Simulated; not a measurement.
# Zr2Ti3C5: properties of a relaxed candidate, part 2 of 3

This session takes a relaxed cell of Zr2Ti3C5 and sets out to compute bands, density of states and charges, tighten the relaxation and test it by its phonons.

DFT PBE, scalar-relativistic, plane waves, PAW.

## (3) A stricter relaxation, on the response runs' mesh and smearing

The input, input.yaml:

```yaml
crystal:
  lattice:
    - [-1.587229538, 2.2582287768, 7.9350377293]
    - [1.587229538, -2.2582287768, 7.9350377293]
    - [1.587229538, 2.2582287768, -7.9350377293]
  atoms:
    - { symbol: Zr, position: [0.1971916547, 0.1971916547, 0.0] }
    - { symbol: Zr, position: [0.8028083453, 0.8028083453, 0.0] }
    - { symbol: Ti, position: [0.4042243648, 0.4042243648, 0.0] }
    - { symbol: Ti, position: [0.0, 0.0, 0.0] }
    - { symbol: Ti, position: [0.5957756352, 0.5957756352, 0.0] }
    - { symbol: C, position: [0.9062752672, 0.4062752672, 0.5] }
    - { symbol: C, position: [0.5, 0.0, 0.5] }
    - { symbol: C, position: [0.0937247328, 0.5937247328, 0.5] }
    - { symbol: C, position: [0.6942214794, 0.1942214794, 0.5] }
    - { symbol: C, position: [0.3057785206, 0.8057785206, 0.5] }
basis:
  ecutwfc: 420
kpoints:
  mp_grid: { grid: [14, 14, 14] }
hamiltonian:
  xc: pbe
scf:
  occupations: { method: fermi_dirac, width: 0.15 }
output:
  forces: true
  stress: true
  eigenvalues: true
relax:
  adjacent_minimum: "off"
  f_tol: 0.001
  max_steps: 60
  cell: { stress_tol: 0.01 }
```

Command:

```
dft run input.yaml --threads 4 --pin off --max-ram 8192MiB --backend cpu --events-out ev --progress --plain --runs-dir out
```

What it wrote:

```text
Warning: RAYON_NUM_THREADS=4 ignored (pool sized by the plan → 4); use --threads N
basis.fft_grid_basis auto: the FFT boxes are laid along the combinations [[1, 0, 1], [0, 1, 1], [0, 0, 1]] of the cell's own vectors, 4.516, 3.174 and 8.401 Å long. The dense box has 32×24×60 points. Along the cell's own vectors, as sized, it would have 60×60×60, 4.69 times as many. Of the 8 symmetry operations that the crystal satisfies within crystal.symmetry.tolerance (time reversal apart; of a slab, those that keep its plane) the dense box along the cell's own vectors carries 8, and the one as laid loses 6 of those. basis.fft_grid_basis: typed keeps the cell's own vectors: state it where this run's energies or levels are differenced outside the engine with another run's, or held beside a run that keeps those vectors.
band count auto-derived: 52 (N_el = 80.0; filled up to band 40; 50 by the electrons, moments and atoms)
Engine: dft, x86_64-unknown-linux-gnu
Pseudopotentials: kind: paw
Pseudopotential: Zr, paw, valence charge 12, recommended cutoff 420 eV (normal), Zr.paw
Pseudopotential: Ti, paw, valence charge 12, recommended cutoff 420 eV (normal), Ti.paw
Pseudopotential: C, paw, valence charge 4, recommended cutoff 420 eV (normal), C.paw
Functional definition: PBE
  parameter kappa = 0.804
  parameter beta = 0.06672455060314922
  exchange = pbe_x(kappa = kappa, mu = beta*pi^2/3)
  correlation = pbe_c(beta = beta)
Crystal: 10 atoms, lattice volume = 113.767 Å³
Basis set: ecut = 420 eV, 2229 PW (Γ), FFT grids on a1+a3, a2+a3, a3, exchange–correlation on 64×48×120 points (8 copies of the dense FFT grid, shifted against one another)
Bands: 52, of which v1, the nominal top of the filled ones, is band 40 counted from 1 (39 counted from 0)
Symmetry: 8 space group operations
Space group: Immm (ITA 71), of the structure as read, at distance tolerance 4.8e-5 Å
k-points: 428 of 2744
Non-local potential: Zr, projectors of the file, l = 0: 3, l = 1: 2, l = 2: 2, l = 3: 2
Non-local potential: Ti, projectors of the file, l = 0: 3, l = 1: 2, l = 2: 3, l = 3: 1
Non-local potential: C, projectors of the file, l = 0: 2, l = 1: 2, l = 2: 1
PAW form: soft (Blöchl's): semilocal exchange-correlation on the pseudo side does not see the compensation charge
PAW one-centre angular grid: Zr, 590 points (default); XC on 64 Gauss nodes
PAW one-centre angular grid: Ti, 590 points (default); XC on 64 Gauss nodes
PAW one-centre angular grid: C, 110 points (default); XC on 64 Gauss nodes
Initial density: superposition of atomic densities (neutral atoms: chi_scale 0, normalization atom), corrected by the library's trained network
Initial wavefunctions: pseudopotential atomic-orbital guess
Functional: x = pbe(κ = 0.804, μ = 0.2195149727645171), c = pbe(β = 0.06672455060314922)
SCF iter   1: F=—  HF=-17129.197132 eV  |F-HF|=—  |Δ(HF+E_count)|=         —  Δρ=3.57e-3  dr2=1.64e-2  ethr=1.77e-3  ⟨swp⟩=4.0  Hψ=79222  notcnv=0
preconditioner: auto → Kerker (q_TF=auto, 2.573 Å⁻¹)  [metal: Δε(μ)=0.003 eV  Ē_g=6.864 eV  σ=0.150 eV  W_gap=0.01  n_scr=38 (ndim 8)  ℏωp=22.0 eV  f_vac=0.000  D(μ)=1.68/eV (n_scr^D=8)]
SCF iter   2: F=—  HF=-17129.194314 eV  |F-HF|=—  |Δ(HF+E_count)|=   2.82e-3  Δρ=1.68e-3  dr2=3.80e-3  ethr=2.05e-5  ⟨swp⟩=1.9  Hψ=29956  notcnv=0
SCF iter   3: F=—  HF=-17129.193759 eV  |F-HF|=—  |Δ(HF+E_count)|=   5.54e-4  Δρ=4.14e-4  dr2=3.92e-4  ethr=4.75e-6  ⟨swp⟩=2.1  Hψ=26587  notcnv=0
SCF iter   4: F=—  HF=-17129.193703 eV  |F-HF|=—  |Δ(HF+E_count)|=   5.63e-5  Δρ=1.10e-4  dr2=5.25e-5  ethr=4.89e-7  ⟨swp⟩=2.0  Hψ=27471  notcnv=0
SCF iter   5: F=—  HF=-17129.193641 eV  |F-HF|=—  |Δ(HF+E_count)|=   6.18e-5  Δρ=3.20e-5  dr2=3.45e-6  ethr=6.56e-8  ⟨swp⟩=1.3  Hψ=22590  notcnv=0
SCF iter   6: F=—  HF=-17129.193641 eV  |F-HF|=—  |Δ(HF+E_count)|=   4.69e-7  Δρ=7.85e-6  dr2=2.02e-7  ethr=4.31e-9  ⟨swp⟩=2.4  Hψ=32408  notcnv=0
SCF iter   7: F=-17129.193641 eV  HF=-17129.193641 eV  |F-HF|=3.48e-9  |Δ(HF+E_count)|=   2.75e-8  Δρ=2.58e-6  dr2=7.47e-9  ethr=1.25e-10  ⟨swp⟩=4.7  Hψ=66716  notcnv=0
SCF 1 converged in 7 iterations: F = -17129.193641 eV  dr2 = 7.47e-9
relax step   1: F+E_penalty+E_count = -17129.19364065 eV  Δ(F+E_penalty+E_count) = +0.000e0 eV  max|allowed force component| = 6.689e-3 eV/Å  Δτ_max = 0.0000 Å  P = +0.050 GPa  Ω = 113.767 Å³  (7 SCF iters, dr2 threshold 1.00e-7 eV, accepted)
Crystal: 10 atoms, lattice volume = 113.803 Å³
Initial density: handed on by an earlier stage of this run
Initial wavefunctions: those handed on with the density
iter 1 solved again at ethr=4.85e-8 eV; its pass at ethr=3.10e-3 eV (dr2=3.88e-5 eV) is discarded
SCF iter   1: F=—  HF=-17129.193655 eV  |F-HF|=—  |Δ(HF+E_count)|=         —  Δρ=1.05e-4  dr2=3.82e-5  ethr=4.85e-8  ⟨swp⟩=1.3  Hψ=76740  notcnv=0
preconditioner: auto → Kerker (q_TF=auto, 2.573 Å⁻¹)  [metal: Δε(μ)=0.004 eV  Ē_g=6.882 eV  σ=0.150 eV  W_gap=0.01  n_scr=38 (ndim 8)  ℏωp=22.0 eV  f_vac=0.000  D(μ)=1.67/eV (n_scr^D=8)]
SCF iter   2: F=—  HF=-17129.193600 eV  |F-HF|=—  |Δ(HF+E_count)|=   5.55e-5  Δρ=5.35e-5  dr2=1.35e-5  ethr=4.78e-8  ⟨swp⟩=1.0  Hψ=22256  notcnv=0
SCF iter   3: F=—  HF=-17129.193594 eV  |F-HF|=—  |Δ(HF+E_count)|=   5.93e-6  Δρ=8.40e-6  dr2=5.37e-7  ethr=1.68e-8  ⟨swp⟩=1.9  Hψ=23959  notcnv=0
SCF iter   4: F=—  HF=-17129.193594 eV  |F-HF|=—  |Δ(HF+E_count)|=   8.09e-8  Δρ=3.31e-6  dr2=3.72e-8  ethr=6.72e-10  ⟨swp⟩=2.0  Hψ=28034  notcnv=0
iter 5 did not close the SCF: its close was put off for the readings that it lacked (scf_convergence_deferred on its scf_iter line)
SCF iter   5: F=-17129.193594 eV  HF=-17129.193594 eV  |F-HF|=2.75e-9  |Δ(HF+E_count)|=   5.94e-9  Δρ=1.12e-6  dr2=3.92e-9  ethr=4.65e-11  ⟨swp⟩=2.0  Hψ=30274  notcnv=0
SCF iter   6: F=-17129.193594 eV  HF=-17129.193594 eV  |F-HF|=1.24e-10  |Δ(HF+E_count)|=  6.11e-10  Δρ=3.56e-7  dr2=2.08e-10  ethr=4.90e-12  ⟨swp⟩=2.0  Hψ=68806  notcnv=0
SCF 2 converged in 6 iterations: F = -17129.193594 eV  dr2 = 2.08e-10
relax step   2: F+E_penalty+E_count = -17129.19359384 eV  Δ(F+E_penalty+E_count) = +4.682e-5 eV  max|allowed force component| = 2.937e-3 eV/Å  Δτ_max = 0.0005 Å  P = -0.028 GPa  Ω = 113.803 Å³  energy of the carried Pulay correction = -5.164e-5 eV  (6 SCF iters, dr2 threshold 6.88e-9 eV, accepted)
Crystal: 10 atoms, lattice volume = 113.791 Å³
iter 1 solved again at ethr=6.52e-9 eV; its pass at ethr=3.10e-3 eV (dr2=5.22e-6 eV) is discarded
SCF iter   1: F=—  HF=-17129.193671 eV  |F-HF|=—  |Δ(HF+E_count)|=         —  Δρ=3.92e-5  dr2=5.11e-6  ethr=6.52e-9  ⟨swp⟩=1.5  Hψ=77013  notcnv=0
preconditioner: auto → Kerker (q_TF=auto, 2.573 Å⁻¹)  [metal: Δε(μ)=0.004 eV  Ē_g=6.883 eV  σ=0.150 eV  W_gap=0.01  n_scr=38 (ndim 8)  ℏωp=22.0 eV  f_vac=0.000  D(μ)=1.67/eV (n_scr^D=8)]
SCF iter   2: F=—  HF=-17129.193614 eV  |F-HF|=—  |Δ(HF+E_count)|=   5.72e-5  Δρ=2.02e-5  dr2=1.84e-6  ethr=6.39e-9  ⟨swp⟩=1.0  Hψ=22256  notcnv=0
SCF iter   3: F=—  HF=-17129.193613 eV  |F-HF|=—  |Δ(HF+E_count)|=   2.11e-7  Δρ=3.05e-6  dr2=7.16e-8  ethr=2.30e-9  ⟨swp⟩=1.8  Hψ=23411  notcnv=0
SCF iter   4: F=—  HF=-17129.193613 eV  |F-HF|=—  |Δ(HF+E_count)|=   1.08e-8  Δρ=1.06e-6  dr2=4.49e-9  ethr=8.94e-11  ⟨swp⟩=2.0  Hψ=27342  notcnv=0
iter 5 did not close the SCF: its close was put off for the readings that it lacked (scf_convergence_deferred on its scf_iter line)
SCF iter   5: F=-17129.193613 eV  HF=-17129.193613 eV  |F-HF|=2.91e-10  |Δ(HF+E_count)|=  6.77e-10  Δρ=4.26e-7  dr2=4.28e-10  ethr=5.62e-12  ⟨swp⟩=2.0  Hψ=30538  notcnv=0
SCF iter   6: F=-17129.193613 eV  HF=-17129.193613 eV  |F-HF|=1.46e-11  |Δ(HF+E_count)|=  6.55e-11  Δρ=1.20e-7  dr2=2.46e-11  ethr=1.00e-12  ⟨swp⟩=2.0  Hψ=60719  notcnv=0
SCF 3 converged in 6 iterations: F = -17129.193613 eV  dr2 = 2.46e-11
relax step   3: F+E_penalty+E_count = -17129.19361345 eV  Δ(F+E_penalty+E_count) = -1.961e-5 eV  max|allowed force component| = 7.872e-4 eV/Å  Δτ_max = 0.0002 Å  P = -0.002 GPa  Ω = 113.791 Å³  energy of the carried Pulay correction = -3.457e-5 eV  (6 SCF iters, dr2 threshold 4.17e-9 eV, accepted)
Crystal: 10 atoms, lattice volume = 113.790 Å³
iter 1 solved again at ethr=3.13e-10 eV; its pass at ethr=3.10e-3 eV (dr2=2.51e-7 eV) is discarded
SCF iter   1: F=—  HF=-17129.193672 eV  |F-HF|=—  |Δ(HF+E_count)|=         —  Δρ=8.06e-6  dr2=2.07e-7  ethr=3.13e-10  ⟨swp⟩=2.2  Hψ=93368  notcnv=0
SCF iter   2: F=—  HF=-17129.193615 eV  |F-HF|=—  |Δ(HF+E_count)|=   5.68e-5  Δρ=4.25e-6  dr2=7.51e-8  ethr=2.59e-10  ⟨swp⟩=2.6  Hψ=33794  notcnv=0
SCF iter   3: F=—  HF=-17129.193615 eV  |F-HF|=—  |Δ(HF+E_count)|=   1.04e-8  Δρ=8.27e-7  dr2=3.39e-9  ethr=9.39e-11  ⟨swp⟩=2.1  Hψ=26200  notcnv=0
SCF iter   4: F=—  HF=-17129.193615 eV  |F-HF|=—  |Δ(HF+E_count)|=  5.89e-10  Δρ=2.34e-7  dr2=2.62e-10  ethr=4.24e-12  ⟨swp⟩=2.2  Hψ=28279  notcnv=0
iter 5 did not close the SCF: its close was put off for the readings that it lacked (scf_convergence_deferred on its scf_iter line)
SCF iter   5: F=-17129.193615 eV  HF=-17129.193615 eV  |F-HF|=7.28e-12  |Δ(HF+E_count)|=  2.91e-11  Δρ=9.05e-8  dr2=1.56e-11  ethr=1.00e-12  ⟨swp⟩=1.0  Hψ=22269  notcnv=0
SCF iter   6: F=-17129.193615 eV  HF=-17129.193615 eV  |F-HF|=7.28e-12  |Δ(HF+E_count)|=    0.00e0  Δρ=2.95e-8  dr2=1.42e-12  ethr=1.00e-12  ⟨swp⟩=2.0  Hψ=60407  notcnv=0
SCF 4 converged in 6 iterations: F = -17129.193615 eV  dr2 = 1.42e-12
relax step   4: F+E_penalty+E_count = -17129.19361501 eV  Δ(F+E_penalty+E_count) = -1.563e-6 eV  max|allowed force component| = 2.668e-4 eV/Å  Δτ_max = 0.0000 Å  P = -0.000 GPa  Ω = 113.790 Å³  energy of the carried Pulay correction = -3.316e-5 eV  (6 SCF iters, dr2 threshold 2.50e-10 eV, accepted)
Initial wavefunctions: pseudopotential atomic-orbital guess (no wavefunctions were taken with the density)
iter 1 solved again at ethr=2.14e-8 eV; its pass at ethr=3.10e-3 eV (dr2=1.71e-5 eV) is discarded
SCF iter   1: F=—  HF=-17129.193701 eV  |F-HF|=—  |Δ(HF+E_count)|=         —  Δρ=1.69e-5  dr2=7.08e-9  ethr=2.14e-8  ⟨swp⟩=3.3  Hψ=142120  notcnv=0
SCF iter   2: F=—  HF=-17129.193645 eV  |F-HF|=—  |Δ(HF+E_count)|=   5.60e-5  Δρ=8.60e-6  dr2=1.77e-9  ethr=8.85e-12  ⟨swp⟩=3.0  Hψ=43131  notcnv=0
SCF iter   3: F=—  HF=-17129.193645 eV  |F-HF|=—  |Δ(HF+E_count)|=   2.40e-7  Δρ=5.26e-7  dr2=2.92e-11  ethr=2.21e-12  ⟨swp⟩=1.0  Hψ=22259  notcnv=0
iter 4 did not close the SCF: its close was put off for the readings that it lacked (scf_convergence_deferred on its scf_iter line)
SCF iter   4: F=-17129.193645 eV  HF=-17129.193645 eV  |F-HF|=7.28e-12  |Δ(HF+E_count)|=  7.71e-10  Δρ=8.74e-8  dr2=1.95e-12  ethr=1.00e-12  ⟨swp⟩=1.0  Hψ=22256  notcnv=0
iter 5 did not close the SCF: its close was put off for the readings that it lacked (scf_convergence_deferred on its scf_iter line)
SCF iter   5: F=-17129.193645 eV  HF=-17129.193645 eV  |F-HF|=3.64e-12  |Δ(HF+E_count)|=  7.28e-12  Δρ=5.70e-8  dr2=1.49e-12  ethr=1.00e-12  ⟨swp⟩=1.0  Hψ=22256  notcnv=0
iter 6 did not close the SCF: its close was put off for the readings that it lacked (scf_convergence_deferred on its scf_iter line)
SCF iter   6: F=-17129.193645 eV  HF=-17129.193645 eV  |F-HF|=7.28e-12  |Δ(HF+E_count)|=    0.00e0  Δρ=1.87e-8  dr2=2.45e-13  ethr=1.00e-12  ⟨swp⟩=1.0  Hψ=22256  notcnv=0
iter 7 did not close the SCF: its close was put off for the readings that it lacked (scf_convergence_deferred on its scf_iter line)
SCF iter   7: F=-17129.193645 eV  HF=-17129.193645 eV  |F-HF|=7.28e-12  |Δ(HF+E_count)|=    0.00e0  Δρ=5.97e-9  dr2=1.97e-14  ethr=1.00e-12  ⟨swp⟩=1.0  Hψ=22256  notcnv=0
SCF iter   8: F=-17129.193645 eV  HF=-17129.193645 eV  |F-HF|=3.64e-12  |Δ(HF+E_count)|=  7.28e-12  Δρ=3.48e-9  dr2=1.47e-14  ethr=1.00e-12  ⟨swp⟩=2.7  Hψ=62678  notcnv=0
SCF 5 converged in 8 iterations: F = -17129.193645 eV  dr2 = 1.47e-14
relax step   5: F+E_penalty+E_count = -17129.19364499 eV  Δ(F+E_penalty+E_count) = -2.998e-5 eV  max|allowed force component| = 2.680e-4 eV/Å  Δτ_max = 0.0000 Å  P = +0.000 GPa  Ω = 113.790 Å³  stress off target by 2.71e-3 GPa  SCF on the basis re-selected at this cell (its energy is not comparable with the rows above)  (8 SCF iters)
basis re-selected at this cell: Δ(F+E_penalty+E_count) = -2.998e-5 eV, ΔP = +0.000 GPa vs the last step (what re-selecting the basis moved, of the pressure what is left beyond the Pulay correction that the steps carried, after the strain that the cell walked since its last selection, with what the two solves' SCF thresholds leave and, on support functions, any second-order correction that the steps lacked; it is no measure of the basis error at this ecutwfc). This SCF's stress stands 2.71e-3 GPa from its target on what of the cell is left free (relax.cell.stress_tol is 1.00e-2 GPa) and its largest allowed force component is 2.68e-4 eV/Å (relax.f_tol is 1.00e-3 eV/Å): within both
SCF converged after 8 iterations
Free energy (F): -17129.193645 eV
Harris-Foulkes:  -17129.193645 eV  (|F-HF|=3.64e-12)
Internal energy: -17129.064579 eV  (E = F + TS)
E sigma→0 (E₀):  -17129.129112 eV
Entropy (-TS):   -0.129066 eV (-12.907 meV/atom)
Fermi energy:    14.628225 eV
--- Per-component energies (eV) ---
  E_band       = -440.612352
  E_kinetic    = 1930.191747
  E_local      = -3614.875748  (includes V_loc(G=0)·N_el)
  E_nonlocal   = 305.065301
  E_hartree    = 1345.794953
  E_xc         = -864.548254
  E_vxc        = -1057.055276  (∫ρ·V_xc dr)
  E_paw        = -9539.150759  (= ΣΔE_a)
  E_vpaw       = -695.528726  (= ΣTr[D̂ρ^β])
  E_aug_tail   = 0.000447  (compensation charges beyond the density's cutoff)
  E_ewald      = -6691.542267
  E_smearing   = -0.129066  (= −TS)
  E_closure    = -0.000000  (closes the sum)
  Σ components = -17129.193645   (vs F -17129.193645, Δ=0.00e0)
--- Forces (eV/Å), atoms counted from 1 ---
  atom   1  Zr     0.00000000     0.00000000    -0.00001794
  atom   2  Zr     0.00000000    -0.00000000     0.00001794
  atom   3  Ti     0.00000000    -0.00000000     0.00026796
  atom   4  Ti     0.00000000    -0.00000000    -0.00000000
  atom   5  Ti     0.00000000     0.00000000    -0.00026796
  atom   6  C      0.00000000    -0.00000000    -0.00003783
  atom   7  C      0.00000000    -0.00000000     0.00000000
  atom   8  C      0.00000000     0.00000000     0.00003783
  atom   9  C      0.00000000     0.00000000     0.00011542
  atom  10  C      0.00000000    -0.00000000    -0.00011542
  max |Σ_I F_I| component: 1.36e-20 eV/Å
--- Stress (GPa, compression-positive) ---
        0.002074       0.000000      -0.000000
        0.000000      -0.002712       0.000000
       -0.000000       0.000000       0.001306
  P = ⅓ Tr σ = 0.0002 GPa (0.002 kbar)
--- Band table (eV; the first three rows and the last of 428) ---
  k-point 0: bands = ["-42.0904", "-42.0721", "-41.9819", "-33.2138", "-33.1155", "-18.4450", "-18.4145", "-18.3467", "-18.3107", "-18.2740", "-18.2380", "-18.2319", "-18.1977", "-18.1384", "-11.6216", "-11.5186", "-11.3119", "-11.1489", "-11.1113", "-10.9340", "2.7361", "4.5325", "4.6436", "4.8936", "5.1078", "10.9682", "11.0284", "11.1834", "11.7185", "11.9713", "11.9864", "12.2250", "12.3026", "12.6884", "12.8908", "13.2858", "13.4622", "15.3661", "15.3693", "15.3836", "15.4481", "15.8565", "15.9130", "15.9460", "15.9942", "16.2853", "16.4009", "16.7301", "16.8802", "17.5447", "17.9266", "17.9325"]
  k-point 1: bands = ["-42.0891", "-42.0714", "-41.9816", "-33.2085", "-33.1150", "-18.4446", "-18.4102", "-18.3535", "-18.3042", "-18.2816", "-18.2526", "-18.2224", "-18.2009", "-18.1483", "-11.6184", "-11.5175", "-11.3085", "-11.1509", "-11.1331", "-10.9716", "2.8498", "4.5809", "4.6833", "4.9274", "5.1247", "10.8768", "10.8855", "11.1219", "11.7394", "12.0008", "12.0278", "12.3871", "12.3933", "12.7127", "12.8350", "13.0042", "13.2195", "14.7275", "14.9558", "15.0202", "15.6503", "15.6766", "15.7265", "16.1496", "16.1688", "16.2156", "16.7097", "17.1532", "17.4492", "17.5802", "17.7997", "18.0585"]
  k-point 2: bands = ["-42.0857", "-42.0692", "-41.9807", "-33.1936", "-33.1136", "-18.4421", "-18.4020", "-18.3640", "-18.3031", "-18.2956", "-18.2753", "-18.2128", "-18.2114", "-18.1717", "-11.6060", "-11.5167", "-11.3272", "-11.1686", "-11.1649", "-11.0645", "3.1774", "4.7084", "4.7931", "5.0301", "5.1715", "10.6436", "10.7527", "10.9479", "11.6850", "12.0277", "12.0813", "12.4027", "12.4711", "12.5019", "12.7065", "12.9295", "13.0101", "13.6667", "14.0704", "14.1210", "15.7839", "15.8052", "15.9503", "16.0955", "16.2237", "16.6790", "16.7625", "17.5753", "17.6131", "17.9653", "18.0292", "18.3159"]
  k-point 427: bands = ["-42.0903", "-42.0721", "-41.9819", "-33.2139", "-33.1154", "-18.4452", "-18.4161", "-18.3464", "-18.3113", "-18.2741", "-18.2379", "-18.2297", "-18.1978", "-18.1384", "-11.6215", "-11.5126", "-11.3184", "-11.1489", "-11.1112", "-10.9342", "3.2224", "3.4370", "4.4081", "5.4460", "5.5945", "10.2954", "10.3716", "11.2356", "11.7063", "12.1433", "12.2346", "12.6326", "12.9763", "13.2914", "13.4236", "13.6215", "13.8178", "13.9521", "14.0477", "14.6260", "14.6637", "15.4815", "15.9450", "16.0748", "16.8049", "17.0240", "17.2260", "17.3446", "17.4043", "17.6819", "17.7679", "17.8007"]
--- Relaxed structure (4 steps of the walk, 4 accepted, 1 SCFs on fresh bases) ---
  F+E_penalty+E_count = -17129.19364499 eV   max|allowed force component| = 2.680e-4 eV/Å   (the final SCF, on the basis selected at the relaxed cell)
  cell:  # Å, volume = 113.7903 Å³
    - [-1.5873324270785936, 2.258418983513129, 7.935472378235855]
    - [1.5873324270785936, -2.258418983513129, 7.935472378235855]
    - [1.5873324270785936, 2.258418983513129, -7.935472378235855]
  atoms:
    - { symbol: Zr, position: [0.19719025362888234, 0.19719025362888234, -6.155645467431712e-21] }
    - { symbol: Zr, position: [0.8028097463711175, 0.8028097463711175, -2.7032944292083975e-20] }
    - { symbol: Ti, position: [0.4042354152286667, 0.4042354152286667, -1.648268447642393e-20] }
    - { symbol: Ti, position: [3.41586961988254e-22, 3.4158696198825505e-22, 6.6992472167819495e-37] }
    - { symbol: Ti, position: [0.5957645847713333, 0.5957645847713333, -1.6705905283091765e-20] }
    - { symbol: C, position: [0.9062983248542225, 0.4062983248542227, 0.49999999999999994] }
    - { symbol: C, position: [0.49999999999999994, 3.4158696198883255e-22, 0.49999999999999994] }
    - { symbol: C, position: [0.09370167514577732, 0.5937016751457774, 0.5000000000000001] }
    - { symbol: C, position: [0.6942040944207115, 0.19420409442071154, 0.5] }
    - { symbol: C, position: [0.30579590557928843, 0.8057959055792885, 0.49999999999999994] }
```

Wall time 7.3 min (4 threads of Intel Xeon at 2.50GHz (Skylake/Cascade Lake), shared host); peak memory 1.9 GiB.

Relaxation path:

```
step  energy from step 1 (eV/cell)  largest force component (eV/Å)  pressure (GPa)  volume (Å³)
   1                        0.0000                          0.0067            0.05       113.77
   2                        0.0000                          0.0029           -0.03       113.80
   3                        0.0000                          0.0008            0.00       113.79
   4                        0.0000                          0.0003            0.00       113.79
   5                        0.0000                          0.0003            0.00       113.79
```

Step 1 is the start. Step 5 repeats the geometry before it on a plane-wave basis chosen anew for that cell, so its energy need not be comparable with the rows above.

Lengths and angles in the start's conventional setting:

|  | before | after | change |
| --- | --- | --- | --- |
| a (Å) | 3.174 | 3.175 | 0.0 % |
| b (Å) | 4.516 | 4.517 | 0.0 % |
| c (Å) | 15.870 | 15.871 | 0.0 % |
| volume (Å³/atom) | 11.38 | 11.38 | 0.0 % |
| shortest distance (Å) | 2.175 | 2.175 | 0.0 % |
| space group (0.01 Å) | Immm | Immm | same |

The run keeps the 8 symmetry operations of the start, so it could not have lowered the symmetry.

[end of part 2 of 3]
